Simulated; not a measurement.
# LiCu: lattice vibrations and screening, part 2 of 4

This session takes LiCu and sets out to find the equilibrium cell, relax to small forces and stress, compute the phonons at Γ and, if it has a gap, its response to an electric field and read the electric field gradients at the nuclei.

DFT PBEsol, scalar-relativistic, plane waves, PAW. Earlier steps stand in the parts before. The cell was made up by rule, so the compound may not exist in this form.

## (3) The relaxation

input.yaml reads:

```yaml
crystal:
  lattice:
    - [2.4996161618, 0.0, 0.0]
    - [-1.2498080809, 2.1647310958, 0.0]
    - [0.0, 0.0, 8.1601312021]
  atoms:
    - { symbol: Li, position: [0.3333333333, 0.6666666667, 0.25] }
    - { symbol: Li, position: [0.6666666667, 0.3333333333, 0.75] }
    - { symbol: Cu, position: [0.0, 0.0, 0.0] }
    - { symbol: Cu, position: [0.0, 0.0, 0.5] }
basis:
  ecutwfc: 420
kpoints:
  mp_grid: { grid: [21, 21, 6] }
hamiltonian:
  xc: pbesol
scf:
  occupations: { method: gaussian, width: 0.1 }
output:
  forces: true
  stress: true
  eigenvalues: true
relax:
  adjacent_minimum: "off"
  f_tol: 0.005
  max_steps: 80
  cell: { stress_tol: 0.05 }
```

Standard output:

```text
Warning: RAYON_NUM_THREADS=1 ignored (pool sized by the plan → 1); use --threads N
Engine: dft, x86_64-unknown-linux-gnu
Pseudopotentials: kind: paw
Pseudopotential: Li, paw, valence charge 3, recommended cutoff 420 eV (normal), Li.paw
Pseudopotential: Cu, paw, valence charge 19, recommended cutoff 420 eV (normal), Cu.paw
Functional definition: PBEsol
  exchange = pbesol_x
  correlation = pbesol_c
Crystal: 4 atoms, lattice volume = 44.154 Å³
Basis set: ecut = 420 eV, 861 PW (Γ), exchange–correlation on 36×36×120 points (8 copies of the dense FFT grid, shifted against one another)
Bands: 27, of which v1, the nominal top of the filled ones, is band 22 counted from 1 (21 counted from 0)
Symmetry: 24 space group operations
Space group: P63/mmc (ITA 194), of the structure as read, at distance tolerance 3.5e-5 Å
k-points: 192 of 2646
Non-local potential: Li, projectors of the file, l = 0: 3, l = 1: 2, l = 2: 1
Non-local potential: Cu, projectors of the file, l = 0: 3, l = 1: 2, l = 2: 3, l = 3: 1
PAW form: soft (Blöchl's): semilocal exchange-correlation on the pseudo side does not see the compensation charge
PAW frozen core: Cu, regenerated for the run's functional, and the local potential with it (the file was generated under x = pbe(κ = 0.804, μ = 0.2195149727645171), c = pbe(β = 0.06672455060314922))
PAW one-centre angular grid: Li, 110 points (default); XC on 64 Gauss nodes
PAW one-centre angular grid: Cu, 590 points (default); XC on 64 Gauss nodes
Initial density: superposition of atomic densities (neutral atoms: chi_scale 0, normalization atom), corrected by the library's trained network
Initial wavefunctions: pseudopotential atomic-orbital guess
Functional: x = pbesol(κ = 0.804, μ = 0.12345679012345678), c = pbesol(β = 0.046)
SCF iter   1: F=—  HF=-13583.346372 eV  |F-HF|=—  |Δ(HF+E_count)|=         —  Δρ=9.82e-3  dr2=2.21e-2  ethr=1.77e-3  ⟨swp⟩=4.8  Hψ=18343  notcnv=0
preconditioner: auto → none  [metal: Δε(μ)=0.010 eV  Ē_g=8.482 eV  σ=0.100 eV  W_gap=0.06  n_scr=6 (ndim 8)  ℏωp=27.4 eV  f_vac=0.000  D(μ)=1.42/eV (n_scr^D=6)  sad-step TF]
SCF iter   2: F=—  HF=-13583.339501 eV  |F-HF|=—  |Δ(HF+E_count)|=   6.87e-3  Δρ=2.61e-3  dr2=6.43e-3  ethr=5.02e-5  ⟨swp⟩=2.0  Hψ=9639  notcnv=0  defer=71
SCF iter   3: F=—  HF=-13583.337505 eV  |F-HF|=—  |Δ(HF+E_count)|=   2.00e-3  Δρ=6.45e-4  dr2=2.08e-4  ethr=1.46e-5  ⟨swp⟩=2.0  Hψ=6123  notcnv=0  defer=71
SCF iter   4: F=—  HF=-13583.337384 eV  |F-HF|=—  |Δ(HF+E_count)|=   1.22e-4  Δρ=2.84e-4  dr2=1.49e-5  ethr=4.73e-7  ⟨swp⟩=2.0  Hψ=7763  notcnv=0  defer=71
SCF iter   5: F=—  HF=-13583.337397 eV  |F-HF|=—  |Δ(HF+E_count)|=   1.33e-5  Δρ=2.57e-5  dr2=1.90e-7  ethr=3.40e-8  ⟨swp⟩=2.2  Hψ=7309  notcnv=0  defer=71
SCF iter   6: F=-13583.337397 eV  HF=-13583.337397 eV  |F-HF|=1.87e-10  |Δ(HF+E_count)|=   1.27e-7  Δρ=3.35e-6  dr2=4.71e-9  ethr=2.27e-10  ⟨swp⟩=6.2  Hψ=21333  notcnv=0
SCF 1 converged in 6 iterations: F = -13583.337397 eV  dr2 = 4.71e-9
relax step   1: F+E_penalty+E_count = -13583.33739738 eV  Δ(F+E_penalty+E_count) = +0.000e0 eV  max|allowed force component| = 1.908e-17 eV/Å  Δτ_max = 0.0000 Å  P = +8.047 GPa  Ω = 44.154 Å³  (6 SCF iters, dr2 threshold 1.00e-7 eV, accepted)
Crystal: 4 atoms, lattice volume = 46.272 Å³
Basis set: ecut = 420 eV, 909 PW (Γ), exchange–correlation on 36×36×120 points (8 copies of the dense FFT grid, shifted against one another)
Initial density: handed on by an earlier stage of this run
Initial wavefunctions: those handed on with the density
iter 1 solved again at ethr=3.50e-4 eV; its pass at ethr=3.10e-3 eV (dr2=1.54e-1 eV) is discarded
SCF iter   1: F=—  HF=-13583.445497 eV  |F-HF|=—  |Δ(HF+E_count)|=         —  Δρ=1.96e-2  dr2=1.55e-1  ethr=3.50e-4  ⟨swp⟩=1.0  Hψ=24553  notcnv=0
preconditioner: auto → none  [metal: Δε(μ)=0.056 eV  Ē_g=8.393 eV  σ=0.100 eV  W_gap=0.31  n_scr=6 (ndim 8)  ℏωp=26.7 eV  f_vac=0.000  D(μ)=1.48/eV (n_scr^D=6)]
SCF iter   2: F=—  HF=-13583.420449 eV  |F-HF|=—  |Δ(HF+E_count)|=   2.50e-2  Δρ=2.07e-3  dr2=1.61e-3  ethr=3.50e-4  ⟨swp⟩=2.0  Hψ=7850  notcnv=0
SCF iter   3: F=—  HF=-13583.419097 eV  |F-HF|=—  |Δ(HF+E_count)|=   1.35e-3  Δρ=1.51e-3  dr2=8.98e-4  ethr=3.65e-6  ⟨swp⟩=2.0  Hψ=10247  notcnv=0
SCF iter   4: F=—  HF=-13583.418930 eV  |F-HF|=—  |Δ(HF+E_count)|=   1.67e-4  Δρ=2.77e-4  dr2=1.26e-5  ethr=2.04e-6  ⟨swp⟩=2.2  Hψ=6616  notcnv=0
SCF iter   5: F=—  HF=-13583.418944 eV  |F-HF|=—  |Δ(HF+E_count)|=   1.34e-5  Δρ=6.40e-5  dr2=5.50e-7  ethr=2.85e-8  ⟨swp⟩=2.0  Hψ=7379  notcnv=0
SCF iter   6: F=-13583.418945 eV  HF=-13583.418945 eV  |F-HF|=1.89e-9  |Δ(HF+E_count)|=   1.01e-6  Δρ=4.12e-6  dr2=8.13e-9  ethr=9.09e-10  ⟨swp⟩=5.3  Hψ=22553  notcnv=0
SCF 2 converged in 6 iterations: F = -13583.418945 eV  dr2 = 8.13e-9
relax step   2: F+E_penalty+E_count = -13583.41894463 eV  Δ(F+E_penalty+E_count) = -8.155e-2 eV  max|allowed force component| = 3.845e-17 eV/Å  Δτ_max = 0.0000 Å  P = +3.867 GPa  Ω = 46.272 Å³  energy of the carried Pulay correction = -6.226e-4 eV  (6 SCF iters, dr2 threshold 4.00e-7 eV, accepted)
Crystal: 4 atoms, lattice volume = 48.388 Å³
Basis set: ecut = 420 eV, 959 PW (Γ), exchange–correlation on 36×36×120 points (8 copies of the dense FFT grid, shifted against one another)
iter 1 solved again at ethr=3.31e-4 eV; its pass at ethr=3.10e-3 eV (dr2=1.46e-1 eV) is discarded
SCF iter   1: F=—  HF=-13583.472419 eV  |F-HF|=—  |Δ(HF+E_count)|=         —  Δρ=1.86e-2  dr2=1.47e-1  ethr=3.31e-4  ⟨swp⟩=1.0  Hψ=25026  notcnv=0
preconditioner: auto → none  [metal: Δε(μ)=0.029 eV  Ē_g=8.100 eV  σ=0.100 eV  W_gap=0.16  n_scr=6 (ndim 8)  ℏωp=26.2 eV  f_vac=0.000  D(μ)=1.61/eV (n_scr^D=6)]
SCF iter   2: F=—  HF=-13583.449082 eV  |F-HF|=—  |Δ(HF+E_count)|=   2.33e-2  Δρ=1.89e-3  dr2=1.57e-3  ethr=3.31e-4  ⟨swp⟩=2.0  Hψ=7854  notcnv=0
SCF iter   3: F=—  HF=-13583.447774 eV  |F-HF|=—  |Δ(HF+E_count)|=   1.31e-3  Δρ=1.52e-3  dr2=9.20e-4  ethr=3.56e-6  ⟨swp⟩=2.0  Hψ=10218  notcnv=0
SCF iter   4: F=—  HF=-13583.447602 eV  |F-HF|=—  |Δ(HF+E_count)|=   1.72e-4  Δρ=2.50e-4  dr2=1.09e-5  ethr=2.09e-6  ⟨swp⟩=2.2  Hψ=6539  notcnv=0
SCF iter   5: F=—  HF=-13583.447613 eV  |F-HF|=—  |Δ(HF+E_count)|=   1.14e-5  Δρ=6.51e-5  dr2=5.26e-7  ethr=2.48e-8  ⟨swp⟩=2.0  Hψ=7435  notcnv=0
SCF iter   6: F=-13583.447614 eV  HF=-13583.447614 eV  |F-HF|=3.67e-8  |Δ(HF+E_count)|=   8.43e-7  Δρ=8.25e-6  dr2=1.81e-8  ethr=9.09e-10  ⟨swp⟩=5.3  Hψ=22799  notcnv=0
SCF 3 converged in 6 iterations: F = -13583.447614 eV  dr2 = 1.81e-8
relax step   3: F+E_penalty+E_count = -13583.44761410 eV  Δ(F+E_penalty+E_count) = -2.867e-2 eV  max|allowed force component| = 4.626e-18 eV/Å  Δτ_max = 0.0000 Å  P = +0.513 GPa  Ω = 48.388 Å³  energy of the carried Pulay correction = -1.220e-3 eV  (6 SCF iters, dr2 threshold 4.00e-7 eV, accepted)
Crystal: 4 atoms, lattice volume = 48.721 Å³
Basis set: ecut = 420 eV, 995 PW (Γ), exchange–correlation on 36×36×120 points (8 copies of the dense FFT grid, shifted against one another)
iter 1 solved again at ethr=8.96e-6 eV; its pass at ethr=3.10e-3 eV (dr2=3.94e-3 eV) is discarded
SCF iter   1: F=—  HF=-13583.448672 eV  |F-HF|=—  |Δ(HF+E_count)|=         —  Δρ=2.90e-3  dr2=3.56e-3  ethr=8.96e-6  ⟨swp⟩=2.4  Hψ=22955  notcnv=0
preconditioner: auto → none  [metal: Δε(μ)=0.005 eV  Ē_g=7.911 eV  σ=0.100 eV  W_gap=0.03  n_scr=6 (ndim 8)  ℏωp=26.1 eV  f_vac=0.000  D(μ)=1.68/eV (n_scr^D=6)]
SCF iter   2: F=—  HF=-13583.448116 eV  |F-HF|=—  |Δ(HF+E_count)|=   5.56e-4  Δρ=2.49e-4  dr2=5.58e-5  ethr=8.10e-6  ⟨swp⟩=2.5  Hψ=7198  notcnv=0
SCF iter   3: F=—  HF=-13583.448099 eV  |F-HF|=—  |Δ(HF+E_count)|=   1.70e-5  Δρ=2.20e-4  dr2=1.89e-5  ethr=1.27e-7  ⟨swp⟩=2.0  Hψ=8303  notcnv=0
iter 4 did not close the SCF: its close was put off for the readings that it lacked (scf_convergence_deferred on its scf_iter line)
SCF iter   4: F=-13583.448096 eV  HF=-13583.448096 eV  |F-HF|=6.62e-8  |Δ(HF+E_count)|=   3.44e-6  Δρ=3.43e-5  dr2=2.15e-7  ethr=4.29e-8  ⟨swp⟩=2.2  Hψ=6615  notcnv=0
iter 5 did not close the SCF: its close was put off for the readings that it lacked (scf_convergence_deferred on its scf_iter line)
SCF iter   5: F=-13583.448096 eV  HF=-13583.448096 eV  |F-HF|=1.08e-8  |Δ(HF+E_count)|=   5.44e-9  Δρ=8.71e-6  dr2=8.89e-9  ethr=4.88e-10  ⟨swp⟩=2.1  Hψ=7891  notcnv=0
SCF iter   6: F=-13583.448096 eV  HF=-13583.448096 eV  |F-HF|=8.00e-10  |Δ(HF+E_count)|=   1.26e-8  Δρ=1.71e-6  dr2=7.27e-10  ethr=2.02e-11  ⟨swp⟩=1.7  Hψ=16060  notcnv=0
SCF 4 converged in 6 iterations: F = -13583.448096 eV  dr2 = 7.27e-10
relax step   4: F+E_penalty+E_count = -13583.44809576 eV  Δ(F+E_penalty+E_count) = -4.817e-4 eV  max|allowed force component| = 4.395e-17 eV/Å  Δτ_max = 0.0000 Å  P = +0.041 GPa  Ω = 48.721 Å³  energy of the carried Pulay correction = -1.313e-3 eV  (6 SCF iters, dr2 threshold 4.00e-7 eV, accepted)
Initial wavefunctions: pseudopotential atomic-orbital guess (no wavefunctions were taken with the density)
iter 1 solved again at ethr=6.60e-8 eV; its pass at ethr=3.10e-3 eV (dr2=2.91e-5 eV) is discarded
SCF iter   1: F=—  HF=-13583.448391 eV  |F-HF|=—  |Δ(HF+E_count)|=         —  Δρ=1.58e-3  dr2=3.04e-5  ethr=6.60e-8  ⟨swp⟩=3.1  Hψ=31931  notcnv=0
preconditioner: auto → none  [metal: Δε(μ)=0.008 eV  Ē_g=7.882 eV  σ=0.100 eV  W_gap=0.05  n_scr=6 (ndim 8)  ℏωp=26.1 eV  f_vac=0.000  D(μ)=1.67/eV (n_scr^D=6)]
SCF iter   2: F=—  HF=-13583.449372 eV  |F-HF|=—  |Δ(HF+E_count)|=   9.81e-4  Δρ=7.97e-4  dr2=8.87e-6  ethr=6.60e-8  ⟨swp⟩=1.7  Hψ=5743  notcnv=0
SCF iter   3: F=—  HF=-13583.449582 eV  |F-HF|=—  |Δ(HF+E_count)|=   2.09e-4  Δρ=8.43e-5  dr2=8.68e-7  ethr=2.02e-8  ⟨swp⟩=1.7  Hψ=5629  notcnv=0
SCF iter   4: F=—  HF=-13583.449581 eV  |F-HF|=—  |Δ(HF+E_count)|=   1.11e-6  Δρ=8.17e-6  dr2=1.97e-8  ethr=1.97e-9  ⟨swp⟩=2.0  Hψ=6361  notcnv=0
SCF iter   5: F=—  HF=-13583.449581 eV  |F-HF|=—  |Δ(HF+E_count)|=   1.12e-8  Δρ=4.22e-6  dr2=4.01e-9  ethr=4.48e-11  ⟨swp⟩=2.1  Hψ=7548  notcnv=0
SCF iter   6: F=-13583.449581 eV  HF=-13583.449581 eV  |F-HF|=1.35e-10  |Δ(HF+E_count)|=  1.22e-10  Δρ=7.05e-7  dr2=3.59e-11  ethr=1.00e-12  ⟨swp⟩=3.7  Hψ=22075  notcnv=0
SCF 5 converged in 6 iterations: F = -13583.449581 eV  dr2 = 3.59e-11
relax step   5: F+E_penalty+E_count = -13583.44958054 eV  Δ(F+E_penalty+E_count) = -1.485e-3 eV  max|allowed force component| = 4.597e-17 eV/Å  Δτ_max = 0.0000 Å  P = +0.073 GPa  Ω = 48.721 Å³  stress off target by 1.11e-1 GPa  SCF on the basis re-selected at this cell (its energy is not comparable with the rows above)  (6 SCF iters)
basis re-selected at this cell: Δ(F+E_penalty+E_count) = -1.485e-3 eV, ΔP = +0.032 GPa vs the last step (what re-selecting the basis moved, of the pressure what is left beyond the Pulay correction that the steps carried, after the strain that the cell walked since its last selection, with what the two solves' SCF thresholds leave and, on support functions, any second-order correction that the steps lacked; it is no measure of the basis error at this ecutwfc). This SCF's stress stands 1.11e-1 GPa from its target on what of the cell is left free (relax.cell.stress_tol is 5.00e-2 GPa) and its largest allowed force component is 4.60e-17 eV/Å (relax.f_tol is 5.00e-3 eV/Å): not within both, so this SCF does not close the relaxation
Crystal: 4 atoms, lattice volume = 48.776 Å³
iter 1 solved again at ethr=2.16e-7 eV; its pass at ethr=3.10e-3 eV (dr2=9.50e-5 eV) is discarded
SCF iter   1: F=—  HF=-13583.449588 eV  |F-HF|=—  |Δ(HF+E_count)|=         —  Δρ=4.56e-4  dr2=8.97e-5  ethr=2.16e-7  ⟨swp⟩=1.4  Hψ=20569  notcnv=0
preconditioner: auto → none  [metal: Δε(μ)=0.009 eV  Ē_g=7.879 eV  σ=0.100 eV  W_gap=0.05  n_scr=6 (ndim 8)  ℏωp=26.0 eV  f_vac=0.000  D(μ)=1.68/eV (n_scr^D=6)]
SCF iter   2: F=—  HF=-13583.449589 eV  |F-HF|=—  |Δ(HF+E_count)|=   5.04e-7  Δρ=4.21e-5  dr2=1.60e-6  ethr=2.04e-7  ⟨swp⟩=2.5  Hψ=7123  notcnv=0
SCF iter   3: F=—  HF=-13583.449583 eV  |F-HF|=—  |Δ(HF+E_count)|=   5.89e-6  Δρ=3.68e-5  dr2=5.24e-7  ethr=3.64e-9  ⟨swp⟩=2.0  Hψ=7843  notcnv=0
iter 4 did not close the SCF: its close was put off for the readings that it lacked (scf_convergence_deferred on its scf_iter line)
SCF iter   4: F=-13583.449583 eV  HF=-13583.449583 eV  |F-HF|=1.35e-9  |Δ(HF+E_count)|=   9.47e-8  Δρ=6.26e-6  dr2=7.18e-9  ethr=1.19e-9  ⟨swp⟩=2.2  Hψ=6783  notcnv=0
iter 5 did not close the SCF: its close was put off for the readings that it lacked (scf_convergence_deferred on its scf_iter line)
SCF iter   5: F=-13583.449583 eV  HF=-13583.449583 eV  |F-HF|=2.16e-10  |Δ(HF+E_count)|=  8.00e-11  Δρ=1.34e-6  dr2=2.50e-10  ethr=1.63e-11  ⟨swp⟩=2.1  Hψ=7599  notcnv=0
SCF iter   6: F=-13583.449583 eV  HF=-13583.449583 eV  |F-HF|=7.28e-12  |Δ(HF+E_count)|=  3.33e-10  Δρ=8.97e-8  dr2=1.80e-12  ethr=1.00e-12  ⟨swp⟩=1.1  Hψ=15306  notcnv=0
SCF 6 converged in 6 iterations: F = -13583.449583 eV  dr2 = 1.80e-12
relax step   6: F+E_penalty+E_count = -13583.44958276 eV  Δ(F+E_penalty+E_count) = -2.223e-6 eV  max|allowed force component| = 2.371e-17 eV/Å  Δτ_max = 0.0000 Å  P = +0.002 GPa  Ω = 48.776 Å³  energy of the carried Pulay correction = -1.424e-5 eV  (6 SCF iters, dr2 threshold 3.10e-8 eV, accepted)
iter 1 solved again at ethr=1.54e-9 eV; its pass at ethr=3.10e-3 eV (dr2=6.79e-7 eV) is discarded
SCF iter   1: F=—  HF=-13583.449584 eV  |F-HF|=—  |Δ(HF+E_count)|=         —  Δρ=2.06e-6  dr2=4.98e-10  ethr=1.54e-9  ⟨swp⟩=4.1  Hψ=35727  notcnv=0
preconditioner: auto → none  [metal: Δε(μ)=0.010 eV  Ē_g=7.874 eV  σ=0.100 eV  W_gap=0.06  n_scr=6 (ndim 8)  ℏωp=26.0 eV  f_vac=0.000  D(μ)=1.68/eV (n_scr^D=6)]
SCF iter   2: F=—  HF=-13583.449594 eV  |F-HF|=—  |Δ(HF+E_count)|=   9.66e-6  Δρ=1.08e-6  dr2=3.62e-10  ethr=1.13e-12  ⟨swp⟩=3.1  Hψ=10900  notcnv=0
SCF iter   3: F=—  HF=-13583.449594 eV  |F-HF|=—  |Δ(HF+E_count)|=  3.64e-12  Δρ=4.85e-7  dr2=4.21e-11  ethr=1.00e-12  ⟨swp⟩=1.0  Hψ=5217  notcnv=0
iter 4 did not close the SCF: its close was put off for the readings that it lacked (scf_convergence_deferred on its scf_iter line)
SCF iter   4: F=-13583.449594 eV  HF=-13583.449594 eV  |F-HF|=1.09e-11  |Δ(HF+E_count)|=  2.91e-11  Δρ=1.30e-7  dr2=6.43e-12  ethr=1.00e-12  ⟨swp⟩=1.0  Hψ=5184  notcnv=0
iter 5 did not close the SCF: its close was put off for the readings that it lacked (scf_convergence_deferred on its scf_iter line)
SCF iter   5: F=-13583.449594 eV  HF=-13583.449594 eV  |F-HF|=1.82e-12  |Δ(HF+E_count)|=    0.00e0  Δρ=5.05e-8  dr2=6.85e-13  ethr=1.00e-12  ⟨swp⟩=1.0  Hψ=5184  notcnv=0
iter 6 did not close the SCF: its close was put off for the readings that it lacked (scf_convergence_deferred on its scf_iter line)
SCF iter   6: F=-13583.449594 eV  HF=-13583.449594 eV  |F-HF|=5.46e-12  |Δ(HF+E_count)|=  5.46e-12  Δρ=1.37e-8  dr2=5.65e-14  ethr=1.00e-12  ⟨swp⟩=1.0  Hψ=5184  notcnv=0
iter 7 did not close the SCF: its close was put off for the readings that it lacked (scf_convergence_deferred on its scf_iter line)
SCF iter   7: F=-13583.449594 eV  HF=-13583.449594 eV  |F-HF|=1.82e-12  |Δ(HF+E_count)|=  1.82e-12  Δρ=2.32e-9  dr2=1.13e-15  ethr=1.00e-12  ⟨swp⟩=1.0  Hψ=5184  notcnv=0
SCF iter   8: F=-13583.449594 eV  HF=-13583.449594 eV  |F-HF|=7.28e-12  |Δ(HF+E_count)|=  3.64e-12  Δρ=1.15e-9  dr2=4.52e-16  ethr=1.00e-12  ⟨swp⟩=1.6  Hψ=11285  notcnv=0
SCF 7 converged in 8 iterations: F = -13583.449594 eV  dr2 = 4.52e-16
relax step   7: F+E_penalty+E_count = -13583.44959385 eV  Δ(F+E_penalty+E_count) = -1.109e-5 eV  max|allowed force component| = 2.255e-17 eV/Å  Δτ_max = 0.0000 Å  P = +0.002 GPa  Ω = 48.776 Å³  stress off target by 1.11e-2 GPa  SCF on the basis re-selected at this cell (its energy is not comparable with the rows above)  (8 SCF iters)
basis re-selected at this cell: Δ(F+E_penalty+E_count) = -1.109e-5 eV, ΔP = -0.000 GPa vs the last step (what re-selecting the basis moved, of the pressure what is left beyond the Pulay correction that the steps carried, after the strain that the cell walked since its last selection, with what the two solves' SCF thresholds leave and, on support functions, any second-order correction that the steps lacked; it is no measure of the basis error at this ecutwfc). This SCF's stress stands 1.11e-2 GPa from its target on what of the cell is left free (relax.cell.stress_tol is 5.00e-2 GPa) and its largest allowed force component is 2.26e-17 eV/Å (relax.f_tol is 5.00e-3 eV/Å): within both
SCF converged after 8 iterations
Free energy (F): -13583.449594 eV
Harris-Foulkes:  -13583.449594 eV  (|F-HF|=7.28e-12)
Internal energy: -13583.441200 eV  (E = F + TS)
E sigma→0 (E₀):  -13583.445397 eV
Entropy (-TS):   -0.008393 eV (-2.098 meV/atom)
Fermi energy:    9.483614 eV
--- Per-component energies (eV) ---
  E_band       = -1121.181043
  E_kinetic    = 645.763237
  E_local      = -11200.898211  (includes V_loc(G=0)·N_el)
  E_nonlocal   = 714.652203
  E_hartree    = 4948.561205
  E_xc         = -199.133854
  E_vxc        = -258.121320  (∫ρ·V_xc dr)
  E_paw        = -3290.525458  (= ΣΔE_a)
  E_vpaw       = -919.699795  (= ΣTr[D̂ρ^β])
  E_aug_tail   = 0.000429  (compensation charges beyond the density's cutoff)
  E_ewald      = -5202.273156
  E_core_change = 0.412404  (= ΣΔE_core)
  E_smearing   = -0.008393  (= −TS)
  E_closure    = 0.000000  (closes the sum)
  Σ components = -13583.449594   (vs F -13583.449594, Δ=0.00e0)
--- Forces (eV/Å), atoms counted from 1 ---
  atom   1  Li    -0.00000000     0.00000000     0.00000000
  atom   2  Li    -0.00000000    -0.00000000    -0.00000000
  atom   3  Cu    -0.00000000     0.00000000    -0.00000000
  atom   4  Cu     0.00000000    -0.00000000     0.00000000
  max |Σ_I F_I| component: 4.63e-18 eV/Å
--- Stress (GPa, compression-positive) ---
       -0.002904       0.000000      -0.000000
        0.000000      -0.002904       0.000000
       -0.000000       0.000000       0.011063
  P = ⅓ Tr σ = 0.0018 GPa (0.018 kbar)
--- Band table (eV; the first three rows and the last of 192) ---
  k-point 0: bands = ["-102.8391", "-102.8391", "-60.4036", "-60.4036", "-60.2895", "-60.2895", "-60.2895", "-60.2895", "-35.7926", "-35.7922", "2.1491", "2.4976", "5.7427", "6.2025", "6.2809", "6.6476", "6.6476", "6.6499", "6.6499", "7.3589", "7.3589", "7.3657", "7.3657", "8.5705", "13.7962", "20.3563", "20.5835"]
  k-point 1: bands = ["-102.8391", "-102.8391", "-60.4036", "-60.4036", "-60.2895", "-60.2895", "-60.2895", "-60.2895", "-35.7926", "-35.7922", "2.1694", "2.4704", "5.7497", "6.0276", "6.5544", "6.6478", "6.6478", "6.6497", "6.6497", "7.3593", "7.3593", "7.3652", "7.3652", "8.3960", "14.0892", "18.8223", "22.2378"]
  k-point 2: bands = ["-102.8391", "-102.8391", "-60.4036", "-60.4036", "-60.2895", "-60.2895", "-60.2895", "-60.2895", "-35.7925", "-35.7923", "2.2267", "2.3997", "5.7724", "5.8961", "6.6482", "6.6482", "6.6493", "6.6493", "6.9648", "7.3606", "7.3606", "7.3640", "7.3640", "7.9698", "14.8720", "17.3194", "24.1042"]
  k-point 191: bands = ["-102.8290", "-102.8290", "-60.3928", "-60.3928", "-60.3463", "-60.3463", "-60.3463", "-60.3463", "-35.6936", "-35.6936", "6.2905", "6.2905", "6.3236", "6.3236", "6.3615", "6.3615", "6.4309", "6.4309", "6.8187", "6.8187", "12.1325", "12.1325", "12.3223", "12.3223", "14.1247", "14.1247", "15.8780"]
--- Relaxed structure (5 steps of the walk, 5 accepted, 2 SCFs on fresh bases) ---
  F+E_penalty+E_count = -13583.44959385 eV   max|allowed force component| = 2.255e-17 eV/Å   (the final SCF, on the basis selected at the relaxed cell)
  cell:  # Å, volume = 48.7757 Å³
    - [2.559174790048435, -1.8916366315162313e-34, 3.632099478887327e-34]
    - [-1.2795873950242176, 2.216310380906652, -1.8160497394436634e-34]
    - [1.778577571625331e-33, 1.4821479763544428e-34, 8.599492985577635]
  atoms:
    - { symbol: Li, position: [0.33333333333333337, 0.6666666666666667, 0.25] }
    - { symbol: Li, position: [0.6666666666666665, 0.33333333333333337, 0.75] }
    - { symbol: Cu, position: [1.8253342469335755e-34, -2.2937205214420235e-35, -1.3275958031643228e-34] }
    - { symbol: Cu, position: [-1.5208820425867263e-33, -8.109112954593011e-36, 0.5] }
```

Wall time 46 s (1 thread of an x86-64 CPU, shared host); peak memory 0.53 GiB.

The steps of the relaxation:

| step | E - E(step 1) (eV/cell) | largest force component (eV/Å) | pressure (GPa) | volume (Å³) |
| --- | --- | --- | --- | --- |
| 1 | 0.0000 | 0.0000 | 8.05 | 44.15 |
| 2 | -0.0815 | 0.0000 | 3.87 | 46.27 |
| 3 | -0.1102 | 0.0000 | 0.51 | 48.39 |
| 4 | -0.1107 | 0.0000 | 0.04 | 48.72 |
| 5 | -0.1122 | 0.0000 | 0.07 | 48.72 |
| 6 | -0.1122 | 0.0000 | 0.00 | 48.78 |
| 7 | -0.1122 | 0.0000 | 0.00 | 48.78 |

Step 1 is the start. Steps 5, 7 each repeat the geometry before them on a plane-wave basis chosen anew, so the energy can jump there without any move.

|  | before | after | change |
| --- | --- | --- | --- |
| a (Å) | 2.500 | 2.559 | +2.4 % |
| b (Å) | 2.500 | 2.559 | +2.4 % |
| c (Å) | 8.160 | 8.599 | +5.4 % |
| volume (Å³/atom) | 11.04 | 12.19 | +10.5 % |
| shortest distance (Å) | 2.499 | 2.559 | +2.4 % |
| space group (0.01 Å) | P6_3/mmc | P6_3/mmc | same |

The run keeps the 24 symmetry operations of the start, so it could not have lowered the symmetry.

(Part 2 of 4 ends here.)
